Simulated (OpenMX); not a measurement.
Wanted: the native input for an OpenMX 3.8.5 run.

```
Task                : single point
Functional          : PBE
Potentials or basis : OpenMX 2013 PBE set, Co6.0H-s3p2d2, grid cutoff 500 Ry
k mesh              : 9 × 9 × 1
Occupations         : fermi-dirac, width 0.05 eV
Spin                : no spin polarisation
Mixing scheme       : rmm-diisk
SCF threshold       : 1e-08 Ha
Solver              : band
Max SCF cycles      : 100
```

The system is Co, a sheet with vacuum.

```
Co
1.0
     2.34715    0.00000    0.00000
    -1.17358    2.03269    0.00000
     0.00000    0.00000   23.80000
Co
1
Cartesian
  0.0000 0.0000 7.0001
```

The cell was built by a generator and needn't be a form met in nature.

These files were run (other wordings do the same):

Co.dat

```
System.CurrrentDirectory             ./
System.Name                          Co
DATA.PATH                            ./DFT_DATA13
level.of.stdout                      1
level.of.fileout                     1
Species.Number                       1
<Definition.of.Atomic.Species
  Co  Co6.0H-s3p2d2          Co_PBE13H
Definition.of.Atomic.Species>

Atoms.Number                         1
Atoms.SpeciesAndCoordinates.Unit     FRAC
<Atoms.SpeciesAndCoordinates
    1  Co    0.0000000000    0.0000000000    0.2941200000   8.500  8.500
Atoms.SpeciesAndCoordinates>

Atoms.UnitVectors.Unit               Ang
<Atoms.UnitVectors
     2.3471500000    0.0000000000    0.0000000000
    -1.1735800000    2.0326900000    0.0000000000
     0.0000000000    0.0000000000   23.8000000000
Atoms.UnitVectors>

scf.XcType                           GGA-PBE
scf.SpinPolarization                 off
scf.ElectronicTemperature            580.226
scf.energycutoff                     500.0
scf.maxIter                          100
scf.EigenvalueSolver                 band
scf.Kgrid                            9 9 1
scf.Mixing.Type                      rmm-diisk
scf.Init.Mixing.Weight               0.05
scf.Min.Mixing.Weight                0.001
scf.Max.Mixing.Weight                0.3
scf.Mixing.History                   25
scf.Mixing.StartPulay                8
scf.criterion                        1.0e-8
MD.Type                              nomd
```

Potentials or basis: OpenMX 2013 PBE set, Co6.0H-s3p2d2, grid cutoff 500 Ry.

Launch:

```sh
$ openmx Co.dat -nt 1 > Co.std
```

It gave:

The band gap on the k mesh is none (metal or under the smearing width).

Caveat: no basis functions reach into the vacuum, so the work function isn't listed; the basis of atomic orbitals isn't converged, which shifts pressures, moduli and gaps; the run has no spin polarisation.

It took 12 s on 1 thread of Arm Neoverse V2, with other jobs on the host, peak memory 0.57 GiB.
